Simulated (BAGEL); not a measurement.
**A workflow on C2H4AlCl (SMILES C=[CH][AlH][Cl])**

Wanted: a single-point energy (HF/def2-SVP), then the energy (NEVPT2(2,2)/def2-SVP), then a single-point energy (CASPT2(2,2)/def2-SVP) of C2H4AlCl. 

The calculation is run with BAGEL 1.2.2.

2 further runs of the same task are left out: 2 set aside as unsound or not needed.

## (1) Starting point

C2H4AlCl has 8 atoms, charge 0, and is taken as a singlet. SMILES: `C=[CH][AlH][Cl]`. The C1–H5 distance was set to 1.468 Å, away from the relaxed value.

Bond lengths: C1–C2 1.335 Å, C2–Al3 1.929 Å, Al3–Cl4 2.104 Å, C1–H6 1.088 Å, C2–H7 1.090 Å, Al3–H8 1.576 Å. Angles: C1–C2–Al3 121.5°, C2–Al3–Cl4 116.6°, C1–C2–H7 117.1°, Al3–C2–H7 121.4°, C2–C1–H6 122.6°, C2–Al3–H8 125.7°, Cl4–Al3–H8 117.6°. A long bond or contact: C1–H5 1.468 Å.

## (2) The energy at HF/def2-SVP (density fitting with svp-jkfit) (run 1)

Contents of input.json:

```json
{ "bagel" : [

{
  "title" : "molecule",
  "basis" : "svp",
  "df_basis" : "svp-jkfit",
  "angstrom" : true,
  "geometry" : [
    { "atom" : "C", "xyz" : [   -0.081994,    1.434530,   -0.086451 ] },
    { "atom" : "C", "xyz" : [    0.734106,    0.609630,    0.574449 ] },
    { "atom" : "Al", "xyz" : [    0.558106,   -1.306570,    0.436849 ] },
    { "atom" : "Cl", "xyz" : [   -0.985694,   -2.025370,   -0.798751 ] },
    { "atom" : "H", "xyz" : [   -1.156200,    0.930300,   -0.951000 ] },
    { "atom" : "H", "xyz" : [    0.001706,    2.517730,   -0.022451 ] },
    { "atom" : "H", "xyz" : [    1.505306,    1.066730,    1.194949 ] },
    { "atom" : "H", "xyz" : [    1.466306,   -2.369070,    1.165749 ] }
  ]
},
{ "title" : "hf" },
{ "title" : "print", "file" : "orbitals.molden", "orbitals" : true }

]}
```

The run is started by

```bash
$ BAGEL_NUM_THREADS=1 BAGEL input.json > input.out
```

Log:

```text
* using 1 threads per process

  ===============================================================
  ===============================================================

  *** Geometry ***

  { "atom" : "C", "xyz" : [     -0.154946,      2.710869,     -0.163369 ] },
  { "atom" : "C", "xyz" : [      1.387259,      1.152034,      1.085551 ] },
  { "atom" : "Al", "xyz" : [      1.054667,     -2.469059,      0.825525 ] },
[... 4 lines of this table left out ...]
  { "atom" : "H", "xyz" : [      2.770917,     -4.476893,      2.202946 ] },

  Number of auxiliary basis functions:      478

  Since a DF basis is specified, we compute 2- and 3-index integrals:
    o Being stored without compression. Storage requirement is 0.027 GB

  Number of basis functions:       84
  Number of electrons      :       46

    * METHOD: MOLECULE                             0.21

  *** RHF ***

  === Nuclear Repulsion ===
   171.9552027724

      * DIIS with orbital gradients will be used.

  === RHF iteration (svp) ===
      0       -779.09183414          0.01267010           0.06
      1       -779.18392380          0.00576084           0.06
      2       -779.20025940          0.00113646           0.06
[... 9 lines of this table left out ...]
     12       -779.20135194          0.00000001           0.06
    * SCF iteration converged.

    * Permanent dipole moment:
           (   -0.444779,    -0.588872,    -0.355211) a.u.

    * METHOD: HF                                   0.94

    * METHOD: PRINT                                0.01

  ===============================================================
```

Run time: 1.4 s. Hardware: 1 thread of Intel Xeon Platinum 8488C (Sapphire Rapids), shared host; peak memory 0.15 GiB.

## (3) A single-point energy at NEVPT2(2,2)/def2-SVP (density fitting with svp-jkfit) (run 2)

Contents of nevpt2.json:

```json
{ "bagel": [

{
  "title": "molecule",
  "basis": "svp",
  "df_basis": "svp-jkfit",
  "angstrom": true,
  "geometry": [
    { "atom": "C", "xyz": [      -0.081994,       1.434530,      -0.086451 ] },
    { "atom": "C", "xyz": [       0.734106,       0.609630,       0.574449 ] },
    { "atom": "Al", "xyz": [       0.558106,      -1.306570,       0.436849 ] },
    { "atom": "Cl", "xyz": [      -0.985694,      -2.025370,      -0.798751 ] },
    { "atom": "H", "xyz": [      -1.156200,       0.930300,      -0.951000 ] },
    { "atom": "H", "xyz": [       0.001706,       2.517730,      -0.022451 ] },
    { "atom": "H", "xyz": [       1.505306,       1.066730,       1.194949 ] },
    { "atom": "H", "xyz": [       1.466306,      -2.369070,       1.165749 ] }
  ]
},

{
  "title": "hf",
  "charge": 0
},

{
  "title": "nevpt2",
  "nstate": 1,
  "nact": 2,
  "nclosed": 22,
  "charge": 0,
  "active": [18, 28],
  "maxiter": 200,
  "natocc": true,
  "ncore": 12
},

{
  "title": "print",
  "file": "orbitals.molden",
  "orbitals": true
}

]}
```

The run is started by

```bash
$ BAGEL_NUM_THREADS=1 BAGEL nevpt2.json > nevpt2.out
```

Log:

```text
* using 1 threads per process

  ===============================================================
  ===============================================================

  *** Geometry ***

  { "atom" : "C", "xyz" : [     -0.154946,      2.710869,     -0.163369 ] },
  { "atom" : "C", "xyz" : [      1.387259,      1.152034,      1.085551 ] },
  { "atom" : "Al", "xyz" : [      1.054667,     -2.469059,      0.825525 ] },
[... 4 lines of this table left out ...]
  { "atom" : "H", "xyz" : [      2.770917,     -4.476893,      2.202946 ] },

[... 23 lines left out ...]
    * SCF iteration converged.
[... 1 line left out ...]
    * Permanent dipole moment:
[... 28 lines left out ...]
    * Second-order optimization converged. *
[... 9 lines left out ...]
     * ci vector, state   0, <S^2> = 0.0000
       2.     0.9863816019
       .2    -0.1644729021

  === DF-NEVPT2 calculation ===

    * 3-index integral transformation done
    * assembly done

      NEVPT2 correlation energy:   -0.4364164822      0.13

          (+0)     -0.3849294978
          (+0)'    -0.0151113012
          (+1)     -0.0067484266
          (+1)'    -0.0000000000
          (+2)     -0.0002152842
          (-1)     -0.0227141886
          (-1)'     0.0000000000
          (-2)     -0.0066977837

      NEVPT2 total energy:       -779.6653164372

    * METHOD: NEVPT2                               3.13

    * METHOD: PRINT                                0.01

  ===============================================================
```

Run time: 4.5 s. Hardware: 1 thread of Intel Xeon Platinum 8488C (Sapphire Rapids), shared host; peak memory 0.15 GiB.

## (4) The energy at CASPT2(2,2)/def2-SVP (density fitting with svp-jkfit) (run 3)

Contents of input.json:

```json
{ "bagel": [

{
  "title": "molecule",
  "basis": "svp",
  "df_basis": "svp-jkfit",
  "angstrom": "true",
  "geometry": [
    { "atom": "C", "xyz": [      -0.081994,       1.434530,      -0.086451 ] },
    { "atom": "C", "xyz": [       0.734106,       0.609630,       0.574449 ] },
    { "atom": "Al", "xyz": [       0.558106,      -1.306570,       0.436849 ] },
    { "atom": "Cl", "xyz": [      -0.985694,      -2.025370,      -0.798751 ] },
    { "atom": "H", "xyz": [      -1.156200,       0.930300,      -0.951000 ] },
    { "atom": "H", "xyz": [       0.001706,       2.517730,      -0.022451 ] },
    { "atom": "H", "xyz": [       1.505306,       1.066730,       1.194949 ] },
    { "atom": "H", "xyz": [       1.466306,      -2.369070,       1.165749 ] }
  ]
},

{
  "title": "hf"
},

{
  "title": "casscf",
  "nstate": 1,
  "nact": 2,
  "nclosed": 22,
  "active": [18, 28],
  "maxiter": 200,
  "natocc": "true"
},

{
  "title": "print",
  "file": "orbitals.molden",
  "orbitals": "true"
},

{
  "title": "smith",
  "method": "caspt2",
  "ms": "true",
  "xms": "true",
  "sssr": "true",
  "shift": 0.2,
  "shift_imag": "true",
  "ncore": 12
}

]}
```

The run is started by

```bash
$ BAGEL_NUM_THREADS=1 BAGEL input.json > input.out
```

Log:

```text
* using 1 threads per process

  ===============================================================
  ===============================================================

  *** Geometry ***

  { "atom" : "C", "xyz" : [     -0.154946,      2.710869,     -0.163369 ] },
  { "atom" : "C", "xyz" : [      1.387259,      1.152034,      1.085551 ] },
  { "atom" : "Al", "xyz" : [      1.054667,     -2.469059,      0.825525 ] },
[... 4 lines of this table left out ...]
  { "atom" : "H", "xyz" : [      2.770917,     -4.476893,      2.202946 ] },

[... 25 lines left out ...]
    * Permanent dipole moment:
[... 37 lines left out ...]
     * ci vector, state   0, <S^2> = 0.0000
[... 21 lines left out ...]
       #      aibj      arbs      arbi      airj      risj      airs      arst      rist         Etot      error   time
[... 9 lines left out ...]
      ------------------------------------------------------------------------------------------------------------------

    * CASPT2 energy : state  0     -779.6681657481
        w/o shift correction       -779.6651712951
        reference weight              0.8570211072

    * METHOD: SMITH                                0.52

  ===============================================================
```

Run time: 5.1 s. Hardware: 1 thread of Intel Xeon Platinum 8488C (Sapphire Rapids), shared host; peak memory 0.16 GiB.

## (5) Outcome

```
                                 quantity          value
         run 1, HF/def2-SVP: total energy  -779.20135 Eh
        run 1, HF/def2-SVP: dipole moment         2.08 D
          run 1, HF/def2-SVP: HOMO energy      -10.70 eV
          run 1, HF/def2-SVP: LUMO energy        1.46 eV
        run 1, HF/def2-SVP: HOMO–LUMO gap       12.16 eV
run 2, NEVPT2(2,2)/def2-SVP: total energy  -779.66532 Eh
run 3, CASPT2(2,2)/def2-SVP: total energy  -779.66817 Eh
```
